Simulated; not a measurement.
**C2H4SSi: rigid scan of one bond length in Python**

How does the energy of C2H4SSi change as one bond is stretched? Aim: a rigid scan of one bond length, for C2H4SSi, run from a script. SMILES: C#C[SiH2]S.

All numbers are computed with an electronic-structure code, driven from Python. Level of theory: r2SCAN0/6-31G*.

## 1. The structure

Bond lengths: C1–C2 1.163 Å, C2–Si3 1.853 Å, Si3–S4 2.060 Å, C1–H5 1.116 Å, Si3–H6 1.495 Å, Si3–H7 1.537 Å, S4–H8 1.327 Å. Angles: C1–C2–Si3 178.0°, C2–C1–H5 174.8°, C2–Si3–S4 110.3°, C2–Si3–H6 111.3°, C2–Si3–H7 110.4°, S4–Si3–H6 110.3°, S4–Si3–H7 107.4°, H6–Si3–H7 106.9°, Si3–S4–H8 98.0°.

No structure file is read: the coordinates are typed or built in the script.

## 2. Script

Contents of scan.py:

```python
import dft as az
import numpy as np

config = {
    "basis_set": "6-31G*",
    "xc": "r2scan0",
}


def main() -> None:
    geometry_ang = [
        ("C", [0.2212, 1.7736, -1.5766]),
        ("C", [0.1956, 0.979, -0.7277]),
        ("Si", [0.2022, -0.3201, 0.5943]),
        ("S", [-1.2038, -1.7682, 0.1825]),
        ("H", [0.1466, 2.551, -2.3733]),
        ("H", [-0.0459, 0.2769, 1.9422]),
        ("H", [1.5719, -1.0146, 0.6574]),
        ("H", [-0.9956, -2.5346, 1.2453]),
    ]
    molecule = az.Crystal.molecule()
    for symbol, xyz in geometry_ang:
        molecule = molecule.atom(symbol, xyz)

    symbols = [site.symbol for site in molecule.cartesian_sites]
    start = np.array([site.position_ang for site in molecule.cartesian_sites])
    axis = (start[6] - start[2]) / np.linalg.norm(start[6] - start[2])
    moving = [6]
    lengths, energies = [1.353, 1.414, 1.476, 1.537, 1.598, 1.66, 1.721, 1.814], []
    for length in lengths:
        xyz = start.copy()
        xyz[moving] += (length - np.linalg.norm(start[6] - start[2])) * axis
        point = az.Crystal.molecule()
        for symbol, xyz in zip(symbols, xyz):
            point = point.atom(symbol, xyz.tolist())
        calc = (
            point.calculation()
            .basis(gaussian=config["basis_set"])
            .functional(config["xc"])
        )
        report = calc.run(threads=1, backend="cpu").report
        energies.append(report["free_energy_ev"])
        print(f"r = {length:6.3f} A  E = {energies[-1]:.5f} eV  <S^2> = {abs(report['mean_field']['state']['spin_squared']):.3f}")

    fit = np.polynomial.Polynomial.fit(lengths, np.array(energies) - min(energies), 4).convert()
    roots = [r.real for r in fit.deriv().roots() if abs(r.imag) < 1e-9 and fit.deriv(2)(r.real) > 0]
    r_e = min(roots, key=lambda r: abs(r - lengths[int(np.argmin(energies))]))
    print(f"minimum of the fit at {r_e:.4f} A, force constant {fit.deriv(2)(r_e):.2f} eV/A^2")


if __name__ == "__main__":
    main()
```

## 3. The calls as engine input

The engine receives this input (first run):

```yaml
crystal:
  periodic: [false, false, false]
  atoms:
    - { symbol: C, position_ang: [0.2212, 1.7736, -1.5766] }
    - { symbol: C, position_ang: [0.1956, 0.979, -0.7277] }
    - { symbol: Si, position_ang: [0.2022, -0.3201, 0.5943] }
    - { symbol: S, position_ang: [-1.2038, -1.7682, 0.1825] }
    - { symbol: H, position_ang: [0.1466, 2.551, -2.3733] }
    - { symbol: H, position_ang: [-0.0459, 0.2769, 1.9422] }
    - { symbol: H, position_ang: [1.407922760407915, -0.9314561050619091, 0.6498458174649481] }
    - { symbol: H, position_ang: [-0.9956, -2.5346, 1.2453] }
basis:
  gaussian:
    orbitals: "6-31G*"
hamiltonian:
  xc: r2scan0
```

## 4. Launch

The run is started by

```console
$ python scan.py
```

Log:

```text
r =  1.353 A  E = -20846.12264 eV  <S^2> = 0.000
r =  1.414 A  E = -20846.26550 eV  <S^2> = 0.000
r =  1.476 A  E = -20846.31334 eV  <S^2> = 0.000
r =  1.537 A  E = -20846.28726 eV  <S^2> = 0.000
r =  1.598 A  E = -20846.20636 eV  <S^2> = 0.000
r =  1.660 A  E = -20846.08232 eV  <S^2> = 0.000
r =  1.721 A  E = -20845.93026 eV  <S^2> = 0.000
r =  1.814 A  E = -20845.66017 eV  <S^2> = 0.000
minimum of the fit at 1.4821 A, force constant 19.01 eV/A^2
```

It took 29 s on 1 thread of Arm Neoverse V2, shared host; peak memory 0.23 GiB.

## 5. Inputs of later runs

The engine's inputs for some of the other runs:

Run 5, against run 1:

```diff
@@ -10 +10 @@
-    - { symbol: H, position_ang: [1.407922760407915, -0.9314561050619091, 0.6498458174649481] }
+    - { symbol: H, position_ang: [1.6262539328395036, -1.0421599082697197, 0.659904003184765] }
```

Run 6, against run 1:

```diff
@@ -10 +10 @@
-    - { symbol: H, position_ang: [1.407922760407915, -0.9314561050619091, 0.6498458174649481] }
+    - { symbol: H, position_ang: [1.681505086679334, -1.0701747482651656, 0.6624493399791677] }
```

Run 7, against run 1:

```diff
@@ -10 +10 @@
-    - { symbol: H, position_ang: [1.407922760407915, -0.9314561050619091, 0.6498458174649481] }
+    - { symbol: H, position_ang: [1.7358650928765869, -1.0977377360026206, 0.6649536229543057] }
```

Lines on the test bed's own set-up are left out of the output.

## 6. Run by run

From the records of these 8 runs:

| run | distance (Å) | energy from run 3 (eV) | SCF cycles | CPU time (s) |
| --- | --- | --- | --- | --- |
| 1 | 1.35 | 0.1907 | 17 | 3.5 |
| 2 | 1.41 | 0.0478 | 17 | 3.8 |
| 3 | 1.48 | 0.0000 | 17 | 3.8 |
| 4 | 1.54 | 0.0261 | 17 | 3.5 |
| 5 | 1.60 | 0.1070 | 17 | 3.5 |
| 6 | 1.66 | 0.2310 | 17 | 3.5 |
| 7 | 1.72 | 0.3831 | 17 | 3.5 |
| 8 | 1.81 | 0.6532 | 17 | 3.5 |

## 7. Results

```
                        quantity     value
bond length at the fit's minimum  1.4821 Å
                   runs compared         8
                 range of energy  0.653 eV
      lowest point, distance (Å)      1.48
```

What this shows: The curve has its lowest point inside the range, at 1.48. The ends stand 0.191 and 0.653 eV above it. The distance scanned is the script's pair 2, 6. The rest of the molecule is held rigid at a force-field or estimated start geometry, and the basis set is modest; single-reference methods fail as a bond breaks. The orbitals are restricted, so S² is zero by construction.
